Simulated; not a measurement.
# NiIr3: from a guess to a relaxed structure, part 2 of 2

The task: take a trial cell of NiIr3 to zero force and stress.

DFT PBE, scalar-relativistic, plane waves, PAW.

### 4 Relaxation on the finer mesh

The end of the coarse run is made exact in the group found at a tolerance of 0.06 Å and reduced to its primitive cell. The moments had died out, so spin is switched off.

Input file input.yaml:

```yaml
crystal:
  lattice:
    - [3.7499715985, 0.0, 0.0]
    - [-1.8749857992, 3.2475706678, 0.0]
    - [0.0, 0.0, 5.2887092387]
  atoms:
    - { symbol: Ni, position: [0.3333333333, 0.6666666667, 0.0] }
    - { symbol: Ir, position: [0.6666666667, 0.3333333333, 0.5] }
    - { symbol: Ir, position: [0.0, 0.0, 0.2408717545] }
    - { symbol: Ir, position: [0.0, 0.0, 0.7591282455] }
basis:
  ecutwfc: 420
kpoints:
  mp_grid: { grid: [12, 12, 10] }
hamiltonian:
  xc: pbe
scf:
  occupations: { method: gaussian, width: 0.1 }
output:
  forces: true
  stress: true
  eigenvalues: true
  write_density: true
  write_potential: true
  elf: true
  volumetric_format: npy
relax:
  adjacent_minimum: "off"
  f_tol: 0.01
  max_steps: 80
  cell: { stress_tol: 0.05 }
```

Started as:

```sh
$ dft run input.yaml --threads 1 --pin off --max-ram 2560MiB --backend cpu --events-out ev --progress --plain --runs-dir out
```

The log of the run:

```text
Warning: RAYON_NUM_THREADS=1 ignored (pool sized by the plan → 1); use --threads N
Engine: dft, aarch64-unknown-linux-gnu
Pseudopotentials: kind: paw
Pseudopotential: Ni, paw, valence charge 18, recommended cutoff 420 eV (normal), Ni.paw
Pseudopotential: Ir, paw, valence charge 17, recommended cutoff 420 eV (normal), Ir.paw
Functional definition: PBE
  parameter kappa = 0.804
  parameter beta = 0.06672455060314922
  exchange = pbe_x(kappa = kappa, mu = beta*pi^2/3)
  correlation = pbe_c(beta = beta)
Crystal: 4 atoms, lattice volume = 64.407 Å³
Basis set: ecut = 420 eV, 1241 PW (Γ), exchange–correlation on 54×54×72 points (8 copies of the dense FFT grid, shifted against one another)
Bands: 42, of which v1, the nominal top of the filled ones, is band 35 counted from 1 (34 counted from 0)
Symmetry: 12 space group operations
Space group: P-6m2 (ITA 187), of the structure as read, at distance tolerance 4.0e-5 Å
k-points: 114 of 1440 (time reversal used)
Non-local potential: Ni, projectors of the file, l = 0: 3, l = 1: 2, l = 2: 3, l = 3: 1
Non-local potential: Ir, projectors of the file, l = 0: 3, l = 1: 2, l = 2: 2, l = 3: 1
PAW form: soft (Blöchl's): semilocal exchange-correlation on the pseudo side does not see the compensation charge
PAW one-centre angular grid: Ni, 590 points (default); XC on 64 Gauss nodes
PAW one-centre angular grid: Ir, 590 points (default); XC on 64 Gauss nodes
Initial density: superposition of atomic densities (neutral atoms: chi_scale 0, normalization atom), corrected by the library's trained network
Initial wavefunctions: pseudopotential atomic-orbital guess
Functional: x = pbe(κ = 0.804, μ = 0.2195149727645171), c = pbe(β = 0.06672455060314922)
SCF iter   1: F=—  HF=-41643.241131 eV  |F-HF|=—  |Δ(HF+E_count)|=         —  Δρ=8.82e-3  dr2=2.27e-2  ethr=1.77e-3  ⟨swp⟩=5.7  Hψ=16572  notcnv=0
preconditioner: auto → Kerker (q_TF=auto, 2.760 Å⁻¹)  [metal: Δε(μ)=0.004 eV  Ē_g=6.430 eV  σ=0.100 eV  W_gap=0.02  n_scr=22 (ndim 8)  ℏωp=28.1 eV  f_vac=0.005  D(μ)=4.05/eV (n_scr^D=40)]
SCF iter   2: F=—  HF=-41643.240983 eV  |F-HF|=—  |Δ(HF+E_count)|=   1.48e-4  Δρ=4.44e-3  dr2=6.97e-3  ethr=3.30e-5  ⟨swp⟩=1.9  Hψ=6744  notcnv=0
SCF iter   3: F=—  HF=-41643.240768 eV  |F-HF|=—  |Δ(HF+E_count)|=   2.15e-4  Δρ=7.39e-4  dr2=3.80e-4  ethr=1.01e-5  ⟨swp⟩=2.4  Hψ=6225  notcnv=0
SCF iter   4: F=—  HF=-41643.240732 eV  |F-HF|=—  |Δ(HF+E_count)|=   3.64e-5  Δρ=2.50e-4  dr2=2.90e-5  ethr=5.51e-7  ⟨swp⟩=2.2  Hψ=7005  notcnv=0
SCF iter   5: F=—  HF=-41643.240716 eV  |F-HF|=—  |Δ(HF+E_count)|=   1.58e-5  Δρ=6.83e-5  dr2=3.83e-6  ethr=4.20e-8  ⟨swp⟩=2.1  Hψ=7135  notcnv=0
SCF iter   6: F=—  HF=-41643.240717 eV  |F-HF|=—  |Δ(HF+E_count)|=   6.68e-7  Δρ=2.03e-5  dr2=3.99e-7  ethr=5.55e-9  ⟨swp⟩=2.0  Hψ=6493  notcnv=0
SCF iter   7: F=—  HF=-41643.240717 eV  |F-HF|=—  |Δ(HF+E_count)|=   1.24e-7  Δρ=2.21e-5  dr2=3.26e-7  ethr=1.45e-10  ⟨swp⟩=12.6  Hψ=32860  notcnv=0
SCF iter   8: F=-41643.240717 eV  HF=-41643.240717 eV  |F-HF|=3.87e-9  |Δ(HF+E_count)|=   4.55e-9  Δρ=5.01e-6  dr2=1.38e-8  ethr=1.45e-10  ⟨swp⟩=6.9  Hψ=30066  notcnv=0
SCF 1 converged in 8 iterations: F = -41643.240717 eV  dr2 = 1.38e-8
relax step   1: F+E_penalty+E_count = -41643.24071688 eV  Δ(F+E_penalty+E_count) = +0.000e0 eV  max|allowed force component| = 6.628e-2 eV/Å  Δτ_max = 0.0000 Å  P = +0.039 GPa  Ω = 64.407 Å³  (8 SCF iters, dr2 threshold 1.00e-7 eV, accepted)
Crystal: 4 atoms, lattice volume = 64.452 Å³
Initial density: handed on by an earlier stage of this run
Initial wavefunctions: those handed on with the density
iter 1 solved again at ethr=1.33e-7 eV; its pass at ethr=3.10e-3 eV (dr2=9.16e-5 eV) is discarded
SCF iter   1: F=—  HF=-41643.240915 eV  |F-HF|=—  |Δ(HF+E_count)|=         —  Δρ=4.31e-4  dr2=7.66e-5  ethr=1.33e-7  ⟨swp⟩=2.6  Hψ=19698  notcnv=0
preconditioner: auto → Kerker (q_TF=auto, 2.759 Å⁻¹)  [metal: Δε(μ)=0.014 eV  Ē_g=6.425 eV  σ=0.100 eV  W_gap=0.08  n_scr=22 (ndim 8)  ℏωp=28.1 eV  f_vac=0.003  D(μ)=4.09/eV (n_scr^D=40)]
SCF iter   2: F=—  HF=-41643.240900 eV  |F-HF|=—  |Δ(HF+E_count)|=   1.46e-5  Δρ=1.80e-4  dr2=1.71e-5  ethr=1.11e-7  ⟨swp⟩=1.0  Hψ=4789  notcnv=0
SCF iter   3: F=—  HF=-41643.240896 eV  |F-HF|=—  |Δ(HF+E_count)|=   3.81e-6  Δρ=3.86e-5  dr2=1.51e-6  ethr=2.47e-8  ⟨swp⟩=2.2  Hψ=6580  notcnv=0
SCF iter   4: F=—  HF=-41643.240896 eV  |F-HF|=—  |Δ(HF+E_count)|=   2.84e-7  Δρ=2.39e-5  dr2=3.85e-7  ethr=2.19e-9  ⟨swp⟩=2.0  Hψ=6887  notcnv=0
iter 5 did not close the SCF: its close was put off for the readings that it lacked (scf_convergence_deferred on its scf_iter line)
SCF iter   5: F=-41643.240896 eV  HF=-41643.240896 eV  |F-HF|=5.03e-9  |Δ(HF+E_count)|=   1.73e-8  Δρ=3.27e-6  dr2=7.25e-9  ethr=5.57e-10  ⟨swp⟩=1.1  Hψ=4870  notcnv=0
SCF iter   6: F=-41643.240896 eV  HF=-41643.240896 eV  |F-HF|=9.46e-11  |Δ(HF+E_count)|=  7.42e-10  Δρ=1.16e-6  dr2=1.00e-9  ethr=1.05e-11  ⟨swp⟩=5.6  Hψ=28071  notcnv=0
SCF 2 converged in 6 iterations: F = -41643.240896 eV  dr2 = 1.00e-9
relax step   2: F+E_penalty+E_count = -41643.24089604 eV  Δ(F+E_penalty+E_count) = -1.792e-4 eV  max|allowed force component| = 1.468e-2 eV/Å  Δτ_max = 0.0026 Å  P = -0.096 GPa  Ω = 64.452 Å³  energy of the carried Pulay correction = -1.916e-5 eV  (6 SCF iters, dr2 threshold 2.75e-7 eV, accepted)
Crystal: 4 atoms, lattice volume = 64.413 Å³
iter 1 solved again at ethr=8.17e-8 eV; its pass at ethr=3.10e-3 eV (dr2=5.63e-5 eV) is discarded
SCF iter   1: F=—  HF=-41643.240923 eV  |F-HF|=—  |Δ(HF+E_count)|=         —  Δρ=2.88e-4  dr2=5.69e-5  ethr=8.17e-8  ⟨swp⟩=2.2  Hψ=18677  notcnv=0
preconditioner: auto → Kerker (q_TF=auto, 2.760 Å⁻¹)  [metal: Δε(μ)=0.013 eV  Ē_g=6.430 eV  σ=0.100 eV  W_gap=0.07  n_scr=22 (ndim 8)  ℏωp=28.1 eV  f_vac=0.003  D(μ)=4.07/eV (n_scr^D=40)]
SCF iter   2: F=—  HF=-41643.240921 eV  |F-HF|=—  |Δ(HF+E_count)|=   1.81e-6  Δρ=1.15e-4  dr2=1.15e-5  ethr=8.17e-8  ⟨swp⟩=1.0  Hψ=4788  notcnv=0
SCF iter   3: F=—  HF=-41643.240927 eV  |F-HF|=—  |Δ(HF+E_count)|=   5.57e-6  Δρ=2.46e-5  dr2=6.93e-7  ethr=1.67e-8  ⟨swp⟩=1.0  Hψ=4788  notcnv=0
iter 4 did not close the SCF: its close was put off for the readings that it lacked (scf_convergence_deferred on its scf_iter line)
SCF iter   4: F=-41643.240927 eV  HF=-41643.240927 eV  |F-HF|=9.26e-9  |Δ(HF+E_count)|=   2.28e-8  Δρ=6.77e-6  dr2=2.57e-8  ethr=1.00e-9  ⟨swp⟩=1.0  Hψ=4788  notcnv=0
iter 5 did not close the SCF: its close was put off for the readings that it lacked (scf_convergence_deferred on its scf_iter line)
SCF iter   5: F=-41643.240927 eV  HF=-41643.240927 eV  |F-HF|=2.09e-9  |Δ(HF+E_count)|=   2.50e-9  Δρ=2.22e-6  dr2=4.12e-9  ethr=3.73e-11  ⟨swp⟩=2.5  Hψ=7867  notcnv=0
SCF iter   6: F=-41643.240927 eV  HF=-41643.240927 eV  |F-HF|=9.46e-11  |Δ(HF+E_count)|=  1.60e-10  Δρ=5.84e-7  dr2=4.41e-10  ethr=5.97e-12  ⟨swp⟩=5.4  Hψ=24425  notcnv=0
SCF 3 converged in 6 iterations: F = -41643.240927 eV  dr2 = 4.41e-10
relax step   3: F+E_penalty+E_count = -41643.24092703 eV  Δ(F+E_penalty+E_count) = -3.099e-5 eV  max|allowed force component| = 2.169e-4 eV/Å  Δτ_max = 0.0005 Å  P = +0.045 GPa  Ω = 64.413 Å³  energy of the carried Pulay correction = -2.474e-6 eV  (6 SCF iters, dr2 threshold 2.95e-8 eV, accepted)
Crystal: 4 atoms, lattice volume = 64.425 Å³
iter 1 solved again at ethr=9.96e-9 eV; its pass at ethr=3.10e-3 eV (dr2=6.87e-6 eV) is discarded
SCF iter   1: F=—  HF=-41643.240928 eV  |F-HF|=—  |Δ(HF+E_count)|=         —  Δρ=9.39e-5  dr2=7.10e-6  ethr=9.96e-9  ⟨swp⟩=2.5  Hψ=17942  notcnv=0
preconditioner: auto → Kerker (q_TF=auto, 2.760 Å⁻¹)  [metal: Δε(μ)=0.013 eV  Ē_g=6.428 eV  σ=0.100 eV  W_gap=0.08  n_scr=22 (ndim 8)  ℏωp=28.1 eV  f_vac=0.003  D(μ)=4.08/eV (n_scr^D=40)]
SCF iter   2: F=—  HF=-41643.240924 eV  |F-HF|=—  |Δ(HF+E_count)|=   4.20e-6  Δρ=3.93e-5  dr2=1.66e-6  ethr=9.96e-9  ⟨swp⟩=1.0  Hψ=4788  notcnv=0
SCF iter   3: F=—  HF=-41643.240924 eV  |F-HF|=—  |Δ(HF+E_count)|=   9.23e-8  Δρ=1.19e-5  dr2=1.45e-7  ethr=2.41e-9  ⟨swp⟩=1.1  Hψ=4798  notcnv=0
iter 4 did not close the SCF: its close was put off for the readings that it lacked (scf_convergence_deferred on its scf_iter line)
SCF iter   4: F=-41643.240924 eV  HF=-41643.240924 eV  |F-HF|=3.41e-9  |Δ(HF+E_count)|=   1.06e-8  Δρ=3.40e-6  dr2=5.80e-9  ethr=2.10e-10  ⟨swp⟩=1.8  Hψ=5585  notcnv=0
iter 5 did not close the SCF: its close was put off for the readings that it lacked (scf_convergence_deferred on its scf_iter line)
SCF iter   5: F=-41643.240924 eV  HF=-41643.240924 eV  |F-HF|=4.87e-10  |Δ(HF+E_count)|=   1.29e-9  Δρ=1.16e-6  dr2=6.60e-10  ethr=8.40e-12  ⟨swp⟩=2.0  Hψ=7715  notcnv=0
SCF iter   6: F=-41643.240924 eV  HF=-41643.240924 eV  |F-HF|=4.37e-11  |Δ(HF+E_count)|=  4.37e-11  Δρ=3.91e-7  dr2=1.13e-10  ethr=1.00e-12  ⟨swp⟩=4.9  Hψ=24542  notcnv=0
SCF 4 converged in 6 iterations: F = -41643.240924 eV  dr2 = 1.13e-10
relax step   4: F+E_penalty+E_count = -41643.24092387 eV  Δ(F+E_penalty+E_count) = +3.163e-6 eV  max|allowed force component| = 1.338e-4 eV/Å  Δτ_max = 0.0000 Å  P = -0.001 GPa  Ω = 64.425 Å³  energy of the carried Pulay correction = -7.524e-6 eV  (6 SCF iters, dr2 threshold 9.29e-9 eV, accepted)
Initial wavefunctions: pseudopotential atomic-orbital guess (no wavefunctions were taken with the density)
iter 1 solved again at ethr=2.43e-7 eV; its pass at ethr=3.10e-3 eV (dr2=1.67e-4 eV) is discarded
SCF iter   1: F=—  HF=-41643.240917 eV  |F-HF|=—  |Δ(HF+E_count)|=         —  Δρ=4.84e-6  dr2=6.70e-9  ethr=2.43e-7  ⟨swp⟩=3.1  Hψ=28282  notcnv=0
eigensolver tolerance schedule: the retry pair's looser diagonalisation over-reported the residual by 24996.54 of it (diagonalisation noise at an unbounded share of the residual, at the tolerance the schedule requests for it); recorded, not acted on — ethr = c·dr2/N_el stays at c = 1.0e-1
preconditioner: auto → Kerker (q_TF=auto, 2.760 Å⁻¹)  [metal: Δε(μ)=0.013 eV  Ē_g=6.428 eV  σ=0.100 eV  W_gap=0.07  n_scr=22 (ndim 8)  ℏωp=28.1 eV  f_vac=0.003  D(μ)=4.07/eV (n_scr^D=40)]
SCF iter   2: F=—  HF=-41643.240929 eV  |F-HF|=—  |Δ(HF+E_count)|=   1.18e-5  Δρ=2.65e-6  dr2=2.52e-9  ethr=9.71e-12  ⟨swp⟩=3.5  Hψ=12716  notcnv=0
SCF iter   3: F=—  HF=-41643.240929 eV  |F-HF|=—  |Δ(HF+E_count)|=  3.64e-11  Δρ=1.36e-6  dr2=5.37e-10  ethr=3.65e-12  ⟨swp⟩=1.0  Hψ=4788  notcnv=0
iter 4 did not close the SCF: its close was put off for the readings that it lacked (scf_convergence_deferred on its scf_iter line)
SCF iter   4: F=-41643.240929 eV  HF=-41643.240929 eV  |F-HF|=7.28e-12  |Δ(HF+E_count)|=  1.09e-10  Δρ=1.63e-7  dr2=1.27e-11  ethr=1.00e-12  ⟨swp⟩=2.0  Hψ=6815  notcnv=0
iter 5 did not close the SCF: its close was put off for the readings that it lacked (scf_convergence_deferred on its scf_iter line)
SCF iter   5: F=-41643.240929 eV  HF=-41643.240929 eV  |F-HF|=0.00e0  |Δ(HF+E_count)|=  1.46e-11  Δρ=5.69e-8  dr2=2.92e-12  ethr=1.00e-12  ⟨swp⟩=1.0  Hψ=4788  notcnv=0
iter 6 did not close the SCF: its close was put off for the readings that it lacked (scf_convergence_deferred on its scf_iter line)
SCF iter   6: F=-41643.240929 eV  HF=-41643.240929 eV  |F-HF|=7.28e-12  |Δ(HF+E_count)|=  1.46e-11  Δρ=2.75e-8  dr2=5.20e-13  ethr=1.00e-12  ⟨swp⟩=1.0  Hψ=4788  notcnv=0
iter 7 did not close the SCF: its close was put off for the readings that it lacked (scf_convergence_deferred on its scf_iter line)
SCF iter   7: F=-41643.240929 eV  HF=-41643.240929 eV  |F-HF|=7.28e-12  |Δ(HF+E_count)|=  7.28e-12  Δρ=7.34e-9  dr2=3.20e-14  ethr=1.00e-12  ⟨swp⟩=1.0  Hψ=4788  notcnv=0
SCF iter   8: F=-41643.240929 eV  HF=-41643.240929 eV  |F-HF|=7.28e-12  |Δ(HF+E_count)|=  7.28e-12  Δρ=4.17e-9  dr2=9.17e-15  ethr=1.00e-12  ⟨swp⟩=2.6  Hψ=14517  notcnv=0
SCF 5 converged in 8 iterations: F = -41643.240929 eV  dr2 = 9.17e-15
relax step   5: F+E_penalty+E_count = -41643.24092885 eV  Δ(F+E_penalty+E_count) = -4.988e-6 eV  max|allowed force component| = 1.220e-4 eV/Å  Δτ_max = 0.0000 Å  P = -0.002 GPa  Ω = 64.425 Å³  stress off target by 2.91e-3 GPa  SCF on the basis re-selected at this cell (its energy is not comparable with the rows above)  (8 SCF iters)
basis re-selected at this cell: Δ(F+E_penalty+E_count) = -4.988e-6 eV, ΔP = -0.000 GPa vs the last step (what re-selecting the basis moved, of the pressure what is left beyond the Pulay correction that the steps carried, after the strain that the cell walked since its last selection, with what the two solves' SCF thresholds leave and, on support functions, any second-order correction that the steps lacked; it is no measure of the basis error at this ecutwfc). This SCF's stress stands 2.91e-3 GPa from its target on what of the cell is left free (relax.cell.stress_tol is 5.00e-2 GPa) and its largest allowed force component is 1.22e-4 eV/Å (relax.f_tol is 1.00e-2 eV/Å): within both
SCF converged after 8 iterations
Free energy (F): -41643.240929 eV
Harris-Foulkes:  -41643.240929 eV  (|F-HF|=7.28e-12)
Internal energy: -41643.220558 eV  (E = F + TS)
E sigma→0 (E₀):  -41643.230743 eV
Entropy (-TS):   -0.020371 eV (-5.093 meV/atom)
Fermi energy:    18.944505 eV
--- Per-component energies (eV) ---
  E_band       = -830.653165
  E_kinetic    = 2145.676310
  E_local      = -8251.117110  (includes V_loc(G=0)·N_el)
  E_nonlocal   = 859.948583
  E_hartree    = 3322.526557
  E_xc         = -884.455636
  E_vxc        = -1003.831644  (∫ρ·V_xc dr)
  E_paw        = -29302.978816  (= ΣΔE_a)
  E_vpaw       = -1226.383105  (= ΣTr[D̂ρ^β])
  E_aug_tail   = 0.000692  (compensation charges beyond the density's cutoff)
  E_ewald      = -9532.821137
  E_smearing   = -0.020371  (= −TS)
  E_closure    = -0.000000  (closes the sum)
  Σ components = -41643.240929   (vs F -41643.240929, Δ=0.00e0)
--- Forces (eV/Å), atoms counted from 1 ---
  atom   1  Ni    -0.00000000     0.00000000    -0.00000000
  atom   2  Ir     0.00000000     0.00000000     0.00000000
  atom   3  Ir     0.00000000    -0.00000000    -0.00012196
  atom   4  Ir     0.00000000    -0.00000000     0.00012196
  max |Σ_I F_I| component: 9.25e-17 eV/Å
--- Stress (GPa, compression-positive) ---
       -0.000817       0.000000       0.000000
        0.000000      -0.000817       0.000000
        0.000000       0.000000      -0.002914
  P = ⅓ Tr σ = -0.0015 GPa (-0.015 kbar)
--- Band table (eV; the first three rows and the last of 114) ---
  k-point 0: bands = ["-84.0206", "-73.4511", "-73.2756", "-73.2548", "-44.5206", "-44.5206", "-44.2414", "-30.5807", "-30.5143", "-30.5143", "-30.2607", "-30.0664", "-30.0664", "-29.9962", "-29.9962", "-29.8887", "9.9306", "13.0040", "13.2514", "13.2514", "13.9276", "13.9276", "14.8369", "15.2340", "15.6599", "15.6599", "16.5817", "16.5817", "17.4939", "17.4939", "18.2722", "18.2722", "18.3605", "19.4633", "19.4633", "19.5828", "21.0166", "21.0166", "23.0467", "28.1508", "28.1508", "29.1706"]
  k-point 1: bands = ["-84.0206", "-73.4509", "-73.2763", "-73.2543", "-44.5206", "-44.5206", "-44.2414", "-30.5716", "-30.5135", "-30.5135", "-30.2582", "-30.0717", "-30.0717", "-29.9918", "-29.9918", "-29.9012", "10.0107", "13.0672", "13.2946", "13.2946", "13.9322", "13.9322", "14.5206", "15.3637", "15.6132", "15.6132", "16.4484", "16.4484", "17.5865", "17.5865", "18.3272", "18.3272", "18.3487", "19.4929", "19.4929", "19.5599", "20.9411", "20.9411", "23.1509", "28.2414", "28.2414", "29.1704"]
  k-point 2: bands = ["-84.0206", "-73.4504", "-73.2779", "-73.2532", "-44.5206", "-44.5206", "-44.2414", "-30.5468", "-30.5113", "-30.5113", "-30.2497", "-30.0834", "-30.0834", "-29.9824", "-29.9824", "-29.9367", "10.2449", "13.2392", "13.4190", "13.4190", "13.9449", "13.9449", "13.9527", "15.4300", "15.5029", "15.5029", "16.1250", "16.1250", "17.8263", "17.8263", "18.3162", "18.4361", "18.4361", "19.4313", "19.5707", "19.5707", "20.7332", "20.7332", "23.5477", "28.4936", "28.4936", "29.1621"]
  k-point 113: bands = ["-84.0205", "-73.4353", "-73.2813", "-73.2643", "-44.5214", "-44.5210", "-44.2418", "-30.5816", "-30.5792", "-30.4053", "-30.3905", "-30.1182", "-30.0940", "-29.9928", "-29.9030", "-29.8665", "14.1387", "14.1469", "14.1952", "14.2183", "14.3198", "15.0725", "15.1140", "15.1989", "15.3413", "15.4034", "15.7244", "16.0910", "16.6508", "16.9935", "17.7303", "18.2919", "18.3276", "18.6193", "18.7290", "19.2288", "20.3241", "20.5480", "21.2920", "21.6915", "22.6139", "24.0261"]
--- Relaxed structure (4 steps of the walk, 4 accepted, 1 SCFs on fresh bases) ---
  F+E_penalty+E_count = -41643.24092885 eV   max|allowed force component| = 1.220e-4 eV/Å   (the final SCF, on the basis selected at the relaxed cell)
  cell:  # Å, volume = 64.4250 Å³
    - [3.7521800289319587, -2.888456420333064e-11, -2.190366864193668e-20]
    - [-1.8760900144409647, 3.249483224642148, 1.0951834320819896e-20]
    - [-3.0891469885760324e-20, -3.938611231427728e-33, 5.283925142339388]
  atoms:
    - { symbol: Ni, position: [0.33333333333333337, 0.6666666666666666, 2.602579338671327e-21] }
    - { symbol: Ir, position: [0.6666666666666667, 0.33333333333333326, 0.5] }
    - { symbol: Ir, position: [-1.0665048763152546e-20, -9.470896278028168e-32, 0.24046307565868266] }
    - { symbol: Ir, position: [1.0665048763152833e-20, 9.485289783042914e-32, 0.7595369243413175] }
```

Run time: 2.4 min. Hardware: 1 thread of Arm Neoverse V2, shared host; peak memory 0.49 GiB.

Relaxation path:

```csv
step,energy from step 1 (eV/cell),largest force component (eV/Å),pressure (GPa),volume (Å³)
1,0.0000,0.0663,0.04,64.41
2,-0.0002,0.0147,-0.10,64.45
3,-0.0002,0.0002,0.04,64.41
4,-0.0002,0.0001,0.00,64.43
5,-0.0002,0.0001,0.00,64.43
```

Step 1 is the start. Step 5 repeats the geometry before it on a plane-wave basis chosen anew for that cell, so its energy need not be comparable with the rows above.

|  | before | after | change |
| --- | --- | --- | --- |
| a (Å) | 3.750 | 3.752 | +0.1 % |
| b (Å) | 3.750 | 3.752 | +0.1 % |
| c (Å) | 5.289 | 5.284 | -0.1 % |
| volume (Å³/atom) | 16.10 | 16.11 | 0.0 % |
| shortest distance (Å) | 2.512 | 2.511 | 0.0 % |
| space group (0.01 Å) | P-6m2 | P-6m2 | same |

The run keeps the 12 symmetry operations of the start, so it could not have lowered the symmetry.

Density in a lattice plane of the grid's cell (edges 3.75 and 5.28 Å, at 0.000 of the third edge), which holds Ir.

Ten even steps from '0' (0.17 e/Å³) to '9' (8.99 e/Å³):
```
000000000000000000
321000000000000012
764200000000000246
997410000000001479
998410000000001489
986310000000001368
553100000000000135
111000000000000011
000000000000000000
000000000000000000
000000000000000000
111000000000000011
553100000000000135
986310000000001368
998410000000001489
997410000000001479
764200000000000246
321000000000000012
000000000000000000
000000000000000000
```
Columns run along the first of these edges and rows up along the second, over one cell in 18 and 20 even steps from the bottom left corner. Atoms in the plane (fractional): Ir at (1.00, 0.24), Ir at (0.00, 0.76).

ELF in the same plane.

Values, 12 rows by 8 columns:
```
0.44 0.34 0.29 0.22 0.12 0.22 0.29 0.34
0.61 0.63 0.32 0.27 0.19 0.27 0.32 0.63
0.33 0.65 0.38 0.29 0.23 0.29 0.38 0.65
0.70 0.60 0.33 0.32 0.22 0.32 0.33 0.60
0.34 0.27 0.32 0.27 0.20 0.27 0.32 0.27
0.28 0.28 0.31 0.25 0.23 0.25 0.31 0.28
0.34 0.27 0.32 0.27 0.20 0.27 0.32 0.27
0.70 0.60 0.33 0.32 0.22 0.32 0.33 0.60
0.33 0.65 0.38 0.29 0.23 0.29 0.38 0.65
0.61 0.63 0.32 0.27 0.19 0.27 0.32 0.63
0.44 0.34 0.29 0.22 0.12 0.22 0.29 0.34
0.39 0.37 0.32 0.17 0.11 0.17 0.32 0.37
```
Columns run along the first of these edges and rows up along the second, over one cell in 8 and 12 even steps from the bottom left corner. Atoms in the plane (fractional): Ir at (1.00, 0.24), Ir at (0.00, 0.76).

Both are smooth fields of the valence electrons: close to the nuclei they are not physical.

### 5 Outcome

The summary covers parts 1 to 2. Changes of volume or cell count from the first structure of part 1.

```
                              quantity                                                                       value
symmetry at the end (tolerance 0.05 Å)                                                 space group P-6m2 (No. 187)
                     conventional cell  a = 3.752 Å, b = 3.752 Å, c = 5.284 Å, α = 90.00°, β = 90.00°, γ = 120.00°
                                volume                                                               16.11 Å³/atom
              energy over the elements                                                               +0.61 eV/atom
                       gap on the mesh                                                                none (metal)
```

The space group P-6m2 (No. 187) is kept, and the volume per atom grows by 16.5 % from the first guess. The formation energy is positive, so the separate elements lie lower. No finished test with a distortion of lower symmetry is shown, so the end may be a saddle point. Spin-orbit coupling is left out for Ir. A spin-polarised run here lost its starting moments, which speaks against magnetism, though one start doesn't rule it out. Where forces pass 15 eV/Å atoms stand far too close, the PAW spheres overlap strongly and those numbers are rough. Other magnetic orders were not searched.
